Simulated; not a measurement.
# CoIr: how the settings move a single-point run

How sensitive is a single-point run of CoIr to its settings? A reference run comes first, then one run with altered input.

Computed with an electronic-structure code (reference: DFT, PBE, PAW with the program's default frozen-core files, scalar-relativistic, unless a step's input says otherwise).

1 further run of the same task is left out (it didn't finish).

**1. Starting point**

The structure is hexagonal, space group P-6m2 (No. 187). The conventional cell has a = 2.675 Å, b = 2.675 Å, c = 4.103 Å, α = 90.00°, β = 90.00°, γ = 120.00°. Around Co (site symmetry -6m2) lie 6 Ir at 2.57 Å and 6 Co at 2.67 Å. Around Ir (site symmetry -6m2) lie 6 Co at 2.57 Å and 6 Ir at 2.67 Å.

Coordinates:

```
Co Ir
1.0
     2.67464    0.00000    0.00000
    -1.33732    2.31631    0.00000
     0.00000    0.00000    4.10252
Co Ir
1 1
Direct
  0.00000 0.00000 0.00000
  0.66667 0.33333 0.50000
```

**2. The reference run**

input.yaml reads:

```yaml
crystal:
  lattice:
    - [2.6746398389, 0.0, 0.0]
    - [-1.3373199195, 2.3163060465, 0.0]
    - [0.0, 0.0, 4.102521]
  atoms:
    - { symbol: Co, position: [0.0, 0.0, 0.0], spin: 1.6, spin_axis: [1.0, 0.0, 0.0] }
    - { symbol: Ir, position: [0.6666666667, 0.3333333333, 0.5], spin: 0.3, spin_axis: [1.0, 0.0, 0.0] }
magnetization:
  noncollinear: true
  spin_spiral: { q: [0.04166667, 0.04166667, 0.0] }
kpoints:
  mp_grid: { grid: [14, 14, 8] }
scf:
  occupations: { method: fermi_dirac, width: 0.05 }
  lower_state_search: "off"
hamiltonian:
  xc: pbe
  pseudopotentials: { kind: paw }
output:
  eigenvalues: false
```

Run with:

```bash
$ dft run input.yaml --threads 2 --pin off --max-ram 4096MiB --backend cpu --events-out ev --progress --plain --runs-dir out
```

**3. Variant: mp_grid.grid [7, 7, 4]**

Edit input.yaml of step 2 so:

```diff
@@ -12,3 +12,3 @@
 kpoints:
-  mp_grid: { grid: [14, 14, 8] }
+  mp_grid: { grid: [7, 7, 4] }
 scf:
```

What does the calculation give? Wanted: for each run, ending; energy change; abs. moment.

**Answer**, as computed:

```csv
run,ending,energy change,abs. moment (μB),cycles,time
reference,converged,0,1.92,24,2.4 min
"1: mp_grid.grid [7, 7, 4]",converged,+3.0 meV/atom,1.88,23,24 s
```

Residual by cycle in the longest SCF loop of each run; runs are numbered as in the table. The quantity is the density residual dr2, in eV.

```csv
cycle,reference,run 1
1,9.59,9.57
3,0.158,0.149
5,0.0342,0.0323
7,0.00104,8.0e-4
9,2.5e-4,4.7e-6
11,1.2e-4,2.7e-6
14,6.7e-5,1.7e-4
16,1.6e-6,0.00274
18,0.0103,1.1e-4
20,3.4e-6,2.1e-6
22,6.5e-7,3.4e-8
24,2.4e-10,-
```

**Reading.** Changing the k-point mesh moves the energy by +3.0 meV/atom. Sampling errors of the energy have no fixed sign. Cost: 23 SCF cycles against 24, 24 s against 2.4 min.

Hardware for the timed runs behind this: 2 threads of Arm Neoverse V2. The hosts were shared, and the program was a development build.
